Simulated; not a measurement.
**RbLi (SMILES [Li][Rb]): levels of theory compared**

We compute a comparison of 6 runs (UHF/STO-3G, HSE06/STO-3G, PBE/STO-3G, RPA@PBE/STO-3G, CCSD/STO-3G, UCCSD(T)/STO-3G) of RbLi. 

Program for the calculation: unnamed code.

1 further run of the same task is left out (set aside as unsound or not needed).

## 1. Starting point

The species is RbLi (2 atoms), meant as a singlet with charge 0. SMILES: `[Li][Rb]`. The Rb2–Li1 distance was set to 7.876 Å, away from the relaxed value.

## 2. A single-point energy at UHF/STO-3G (run 1)

Input file in.yaml:

```yaml
crystal:
  periodic: [false, false, false]
  atoms:
    - {symbol: Li, position_ang: [0.000000, 0.000000, -4.725530]}
    - {symbol: Rb, position_ang: [0.000000, 0.000000, 3.150370]}
basis:
  gaussian: {orbitals: STO-3G}
magnetization: {spin_polarized: true}
hamiltonian: {xc: hf}
accuracy: high
```

Run with:

```bash
$ dft run in.yaml --threads 1 --pin off --max-ram 2610MiB --events-out events.jsonl --progress --plain --runs-dir runs
```

Standard output:

```text
Warning: RAYON_NUM_THREADS=1 ignored (pool sized by the plan → 1); use --threads N
Functional definition: HF
  name "HF"
  exchange = exact_x
  correlation = 0
334 factors; integrals over basis functions are off by at most 5.0e-9 eV
mean field evaluation 1: about -79319.0440 eV, gradient 5.3e0 eV
mean field evaluation 2: about -79319.0594 eV, gradient 5.2e0 eV
mean field evaluation 4: about -79319.2456 eV, gradient 1.1e-1 eV
mean field evaluation 8: about -79319.2477 eV, gradient 8.8e-7 eV
mean field evaluation 16: about -79319.3138 eV, gradient 3.9e-1 eV
mean field evaluation 32: about -79319.3614 eV, gradient 5.1e-7 eV
mean field evaluation 64: about -79319.3540 eV, gradient 1.8e-2 eV
mean field evaluation 96: about -79319.0246 eV, gradient 5.6e-1 eV
mean field evaluation 128: about -79318.9288 eV, gradient 8.4e-1 eV
mean field evaluation 160: about -79319.2476 eV, gradient 2.7e-2 eV
mean field -79319.36135420 eV, -2914.9327651727 hartree, gradient 1.1e-8 eV, S^2 0.438393; 5 other end points of the search recorded, 0 dependent functions left out
reference -79319.36135420 eV, -2914.9327651727 hartree; 20, 20 occupied and 7, 7 virtual orbitals, 334 factors
Total energy: -79319.36135420 eV, -2914.9327651727 hartree
```

Wall time 0.58 s (1 thread of Arm Neoverse V2, shared host).

## 3. A single-point energy at HSE06/STO-3G (run 2)

Input file molecule.yaml:

```yaml
crystal:
  periodic: [false, false, false]
  atoms:
    - {symbol: Li, position_ang: [0.000000, 0.000000, -4.725530]}
    - {symbol: Rb, position_ang: [0.000000, 0.000000, 3.150370]}
basis:
  gaussian: {orbitals: STO-3G}
hamiltonian: {xc: hse06}
accuracy: high
```

Run with:

```bash
$ dft run molecule.yaml --threads 1 --pin off --max-ram 2610MiB --events-out events.jsonl --progress --plain --runs-dir runs
```

Standard output:

```text
Warning: RAYON_NUM_THREADS=1 ignored (pool sized by the plan → 1); use --threads N
Functional definition: HSE06
  name "HSE06"
  parameter a = 0.25
  parameter omega = 0.11/bohr
  exchange = pbe_x - a*pbe_x_sr(omega) + a*exact_x_sr(omega)
  correlation = pbe_c
334 factors; integrals over basis functions are off by at most 5.0e-9 eV
74 factors; integrals over basis functions are off by at most 2.1e-9 eV
mean field evaluation 1: about -79351.7523 eV, gradient 8.1e0 eV
mean field evaluation 2: about -79340.3965 eV, gradient 1.8e1 eV
mean field evaluation 4: about -79340.8248 eV, gradient 1.4e1 eV
mean field evaluation 8: about -79340.9300 eV, gradient 1.3e1 eV
mean field evaluation 16: about -79352.7023 eV, gradient 5.4e-3 eV
mean field -79352.70231626 eV, -2916.1580229291 hartree, gradient 4.0e-8 eV, S^2 0.000000; 0 other end points of the search recorded, 0 dependent functions left out
reference -79352.70231936 eV, -2916.1580230431 hartree; 20, 20 occupied and 7, 7 virtual orbitals, 334 factors
Total energy: -79352.70231936 eV, -2916.1580230431 hartree
```

Run time: 2.7 s. Hardware: 1 thread of Arm Neoverse V2, shared host; peak memory 0.12 GiB.

Runs 3 to 5 aren't shown in full; the table further down has their settings and results.

## 4. A single-point energy at UCCSD(T)/STO-3G (run 6)

Input file input.yaml:

```yaml
crystal:
  periodic: [false, false, false]
  atoms:
    - {symbol: Li, position_ang: [0.000000, 0.000000, -4.725530]}
    - {symbol: Rb, position_ang: [0.000000, 0.000000, 3.150370]}
basis:
  gaussian:
    orbitals: STO-3G
magnetization:
  spin_polarized: true
  initial_magnetization: 0
correlation:
  method: ccsd_t
  frozen_orbitals: {Li: 0, Rb: 14}
accuracy: high
scf:
  omitted_lower_state_checks: [cluster_reference, increment]
```

Run with:

```bash
$ dft run input.yaml --threads 1 --pin off --max-ram 2610MiB --events-out events.jsonl --progress --plain --runs-dir runs
```

Standard output, cut to the lines that bear on the results:

```text
Warning: RAYON_NUM_THREADS=1 ignored (pool sized by the plan → 1); use --threads N
Functional definition: HF
  name "HF"
[...]
334 factors; integrals over basis functions are off by at most 5.0e-9 eV
[...]
mean field -79319.36135420 eV, -2914.9327651727 hartree, gradient 1.1e-8 eV, S^2 0.438393; 11 other end points of the search recorded, 0 dependent functions left out
14 core orbitals not correlated: weight in the atoms' cores, before any rotation towards them, 1.000 or more for the frozen orbitals, at most 0.000 for the correlated occupied ones
reference -79319.36135420 eV, -2914.9327651727 hartree; 6, 6 occupied and 7, 7 virtual orbitals, 334 factors
second order -0.69433741 eV of doubles, -0.00000000 eV of singles
cycle   1  -0.91865248 eV  change   -2.2e-1 eV  update   8.3e-2
[...]
cycle  26  -1.49050659 eV  change  -4.9e-10 eV  update  6.2e-10
perturbative correction -0.00548925 eV, -0.0002017263 hartree
Total energy: -79320.85735004 eV, -2914.9877420059 hartree
Checks for a lower state left out: cluster_reference, increment
```

Wall time 1.1 s (1 thread of Arm Neoverse V2, shared host).

## 5. Overview of the runs

```
run            level  frozen core orbitals   energy (Eh)  wall time
  1       UHF/STO-3G                     –  -2914.932765     0.58 s
  2     HSE06/STO-3G                     –  -2916.158023      2.7 s
  3       PBE/STO-3G                     –  -2915.930019      1.6 s
  4   RPA@PBE/STO-3G                    14  -2915.035200      2.3 s
  5      CCSD/STO-3G                    14  -2914.987539     0.26 s
  6  UCCSD(T)/STO-3G                    14  -2914.987742      1.1 s
```

## 6. What came out

```
                                           quantity           value
                                run 6: total energy  -2914.98774 Eh
run 6: correlation energy (14 core orbitals frozen)       -55.0 mEh
                              run 6: (T) correction       -0.20 mEh
           run 6: ⟨S²⟩ of the reference determinant           0.438
                               run 6: T1 diagnostic           0.083
```

**Reading.** Below the UHF energy at the same shape and in the same basis (STO-3G): CCSD -54.8 mEh; UCCSD(T) -55.0 mEh. Some of these start from another determinant than that one, so these aren't their correlation energies. Totals of different functionals can't be ranked against each other. In runs 4, 5 the log says that unrestricted orbitals would lower the reference, so the values rest on an unstable closed-shell determinant (other closed-shell runs at this shape may share the fault). In runs 1, 2, 3, 4, 5, 6 the basis is minimal, so the values are rough. In runs 1, 2, 3, 4, 5, 6 relativity is left out where basis or elements ask for it. Spin contamination of the reference: run 1 ⟨S²⟩ = 0.44, run 6 ⟨S²⟩ = 0.44. All runs together took 8.4 s, the longest 2.7 s.
